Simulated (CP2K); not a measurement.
**SnH2OF (SMILES [OH][SnH][F]) at PM3**

Aim: the energy change on altering one bond length of SnH2OF at PM3, from 2 runs. 

Program for the calculation: CP2K 2026.2.

2 further runs of the same task are left out: 2 set aside as unsound or not needed.

### 1 The system as given

SnH2OF: 5 atoms, total charge 0, spin state doublet. SMILES: `[OH][SnH][F]`. The shape is that of a PBE0-D4/def2-TZVP optimisation. This is one conformer, not always the lowest.

Bond lengths: O1–Sn2 1.962 Å, Sn2–F3 1.934 Å, O1–H4 0.962 Å, Sn2–H5 1.742 Å. Angles: O1–Sn2–F3 102.5°, O1–Sn2–H5 105.8°, F3–Sn2–H5 106.5°, Sn2–O1–H4 113.4°.

### 2 Energy and forces at PM3

molecule.xyz reads:

```xyz
5

O     -0.684100    -1.180600     0.020800
Sn     0.295400     0.403600     0.636100
F     -0.050500     1.682400    -0.773100
H     -1.495200    -0.969000    -0.450900
H      1.984200    -0.010100     0.525500
```

calc.inp reads:

```
&GLOBAL
    PROJECT calc
    RUN_TYPE ENERGY_FORCE
    PRINT_LEVEL MEDIUM
&END GLOBAL

&FORCE_EVAL
    METHOD Quickstep
    &DFT
        MULTIPLICITY 2
        UKS T
        &QS
            METHOD PM3
            EPS_DEFAULT 1.0E-10
            &SE
                &COULOMB
                    CUTOFF [angstrom] 50
                    RC_RANGE [angstrom] 0
                &END COULOMB
                &EXCHANGE
                    CUTOFF [angstrom] 50
                    RC_RANGE [angstrom] 0
                &END EXCHANGE
            &END SE
        &END QS
        &POISSON
            PERIODIC NONE
            POISSON_SOLVER ANALYTIC
        &END POISSON
        &SCF
            SCF_GUESS ATOMIC
            EPS_SCF 1.0E-06
            MAX_SCF 50
            &OT
                MINIMIZER DIIS
                PRECONDITIONER FULL_ALL
            &END OT
            &OUTER_SCF
                EPS_SCF 1.0E-06
                MAX_SCF 5
            &END OUTER_SCF
        &END SCF
        &PRINT
            &MOMENTS
                PERIODIC F
                REFERENCE COM
                MAX_MOMENT 1
            &END MOMENTS
            &MO_CUBES
                NLUMO 3
                NHOMO -1
                WRITE_CUBE F
            &END MO_CUBES
            &HIRSHFELD OFF
            &END HIRSHFELD
        &END PRINT
    &END DFT
    # structure
    &SUBSYS
        &CELL
            ABC 11.5 10.9 9.4
            PERIODIC NONE
        &END CELL
        &TOPOLOGY
            COORD_FILE_NAME molecule.xyz
            COORD_FILE_FORMAT XYZ
            &CENTER_COORDINATES
            &END CENTER_COORDINATES
        &END TOPOLOGY
    &END SUBSYS
    &PRINT
        &FORCES ON
        &END FORCES
    &END PRINT
&END FORCE_EVAL
```

Run with:

```console
OMP_NUM_THREADS=1 cp2k.psmp calc.inp > calc.out
```

What it wrote:

```text
CP2K| version string:                                       CP2K version 2026.2
[...]
 GLOBAL| Method name                                                        CP2K
[...]
 GLOBAL| Run type                                                   ENERGY_FORCE
[...]
                             - Atoms:                                          5
[...]
                             - Spherical basis functions:                     14
[...]
 Number of electrons:                                                         10
[...]
     1 OT DIIS     0.15E+00    0.0     0.15823681       -28.8632666738 -2.89E+01
[...]
    43 OT DIIS     0.15E+00    0.0     0.00000093       -31.1091128493 -1.07E-10
  *** SCF run converged in    43 steps ***
  Core-core repulsion energy [eV]:                            729.33764076778209
  Core Hamiltonian energy [eV]:                             -1445.89921354968533
  Two-electron integral energy [eV]:                         -259.92087679665480
  Electronic energy [eV]:                                   -1575.85965194801270
  Total energy [eV]:                                         -846.52201118023049
  Atomic reference energy [eV]:                               842.94526768211608
  Heat of formation [kcal/mol]:                               -82.48167105570919
[...]
 SE_DIPOLE| Moment [Debye]          0.45505019      -0.50361069      -2.00518335
 SE_DIPOLE| Derivative [a.u.]       0.00000000       0.00000000       0.00000000
 *** WARNING in qs_scf_post_se.F:140 :: Printing of MO cube files not ***
 *** implemented for Semi-Empirical method.                           ***
 ENERGY| Total FORCE_EVAL ( QS ) energy [hartree]            -31.109112849387841
 FORCES| Atomic forces [hartree/bohr]
 FORCES|   Atom     x               y               z               |f|
 FORCES|      1 -1.84588551E-02  1.62422845E-02 -1.01493170E-02   2.65998078E-02
 FORCES|      2  2.24194019E-02 -6.63448030E-03 -4.76374984E-03   2.38608303E-02
 FORCES|      3 -1.02595480E-03 -3.53791861E-03  3.10321764E-03   4.81657669E-03
 FORCES|      4  1.39102262E-02 -1.17094690E-02  8.41162054E-03   2.00340065E-02
 FORCES|      5 -1.68448182E-02  5.63958336E-03  3.39822866E-03   1.80859270E-02
 FORCES| Sum     2.77555756E-17 -1.80411242E-16 -1.80411242E-16
 FORCES| Total atomic force                                       2.56645288E-16
[...]
```

Run time: 1.3 s. Hardware: 1 thread of Arm Neoverse N1, shared host; peak memory 0.14 GiB.

### 3 The distorted shape at the same level

molecule.xyz reads:

```xyz
5

O     -0.718691    -1.052715    -0.120126
Sn     0.260809     0.531485     0.495174
F     -0.050500     1.682400    -0.773100
H     -1.529791    -0.841115    -0.591826
H      1.949609     0.117785     0.384574
```

gas.inp reads:

```
&GLOBAL
    PROJECT gas
    RUN_TYPE ENERGY_FORCE
    PRINT_LEVEL MEDIUM
&END

&FORCE_EVAL
    METHOD QUICKSTEP
    &DFT
        CHARGE 0
        MULTIPLICITY 2
        SPIN_POLARIZED T
        ! Quickstep
        &QS
            METHOD PM3
            EPS_DEFAULT 1.0E-10
            &SE
                &COULOMB
                    CUTOFF [angstrom] 50
                    RC_RANGE [angstrom] 0
                &END
                &EXCHANGE
                    CUTOFF [angstrom] 50
                    RC_RANGE [angstrom] 0
                &END
            &END
        &END
        &POISSON
            PERIODIC NONE
            POISSON_SOLVER ANALYTIC
        &END
        ! SCF settings
        &SCF
            SCF_GUESS ATOMIC
            EPS_SCF 1.0E-06
            MAX_SCF 50
            &OT ON
                MINIMIZER DIIS
                PRECONDITIONER FULL_ALL
            &END
            &OUTER_SCF
                EPS_SCF 1.0E-06
                MAX_SCF 5
            &END
        &END
        ! extra output
        &PRINT
            &MOMENTS
                PERIODIC F
                REFERENCE COM
                MAX_MOMENT 1
            &END
            &MO_CUBES
                NLUMO 3
                NHOMO -1
                WRITE_CUBE F
            &END
            &HIRSHFELD OFF
            &END
        &END
    &END
    ! atoms, cell and kinds
    &SUBSYS
        ! box in angstrom
        &CELL
            ABC [angstrom] 11.5 10.7 9.3
            PERIODIC NONE
        &END
        &TOPOLOGY
            COORD_FILE_NAME molecule.xyz
            COORD_FILE_FORMAT XYZ
            &CENTER_COORDINATES
            &END
        &END
    &END
    &PRINT
        &FORCES ON
        &END
    &END
&END
```

Run with:

```console
OMP_NUM_THREADS=1 cp2k.psmp -i gas.inp -o gas.out
```

What it wrote:

```text
CP2K| version string:                                       CP2K version 2026.2
[...]
 GLOBAL| Method name                                                        CP2K
[...]
 GLOBAL| Run type                                                   ENERGY_FORCE
[...]
                             - Atoms:                                          5
[...]
                             - Spherical basis functions:                     14
[...]
 Number of electrons:                                                         10
[...]
     1 OT DIIS     0.15E+00    0.0     0.16248708       -28.7647785646 -2.88E+01
[...]
    46 OT DIIS     0.15E+00    0.0     0.00000094       -31.0783387766 -8.45E-11
  *** SCF run converged in    46 steps ***
  Core-core repulsion energy [eV]:                            754.41309036657515
  Core Hamiltonian energy [eV]:                             -1444.51230509846732
  Two-electron integral energy [eV]:                         -311.17078268413167
  Electronic energy [eV]:                                   -1600.09769644053335
  Total energy [eV]:                                         -845.68460607395809
  Atomic reference energy [eV]:                               842.94526768211608
  Heat of formation [kcal/mol]:                               -63.17064901782877
[...]
 SE_DIPOLE| Moment [Debye]          0.59925295      -1.20166998      -1.45078685
 SE_DIPOLE| Derivative [a.u.]       0.00000000       0.00000000       0.00000000
 *** WARNING in qs_scf_post_se.F:140 :: Printing of MO cube files not ***
 *** implemented for Semi-Empirical method.                           ***
 ENERGY| Total FORCE_EVAL ( QS ) energy [hartree]            -31.078338776631114
 FORCES| Atomic forces [hartree/bohr]
 FORCES|   Atom     x               y               z               |f|
 FORCES|      1 -1.91917702E-02  1.39776315E-02 -1.04663897E-02   2.59469370E-02
 FORCES|      2  6.01843195E-02 -1.40035505E-01  1.43466731E-01   2.09319845E-01
 FORCES|      3 -3.86376387E-02  1.32936093E-01 -1.45998174E-01   2.01197263E-01
 FORCES|      4  1.41875082E-02 -1.14949059E-02  8.74692324E-03   2.02466520E-02
 FORCES|      5 -1.65424189E-02  4.61668562E-03  4.25090936E-03   1.76928132E-02
 FORCES| Sum     1.66533454E-16  4.16333634E-17  1.24900090E-16
 FORCES| Total atomic force                                       2.12289333E-16
[...]
```

It took 1.4 s on 1 thread of Arm Neoverse N1, shared host; peak memory 0.14 GiB.

### 4 Results

At PM3:

| quantity | value |
| --- | --- |
| first shape: total energy | -31.10911 Eh |
| first shape: dipole moment | 2.12 D |
| first shape: heat of formation at this unrelaxed shape | -82.5 kcal/mol |
| first shape: largest force on an atom | 1.368 eV/Å |
| distorted shape: total energy | -31.07834 Eh |
| distorted shape: dipole moment | 1.98 D |
| distorted shape: heat of formation at this unrelaxed shape | -63.2 kcal/mol |
| distorted shape: largest force on an atom | 10.764 eV/Å |
| energy change with the Sn2–F3 bond shortened from 1.934 to 1.741 Å | 0.837 eV |

**Reading.** With the Sn2–F3 bond shortened from 1.934 to 1.741 Å the energy rises by 0.84 eV (80.8 kJ/mol). The first shape isn't relaxed at this level, so the change isn't measured from a minimum. The largest force (first shape) is 1.37 eV/Å: the shape isn't a stationary point for this species at this level.
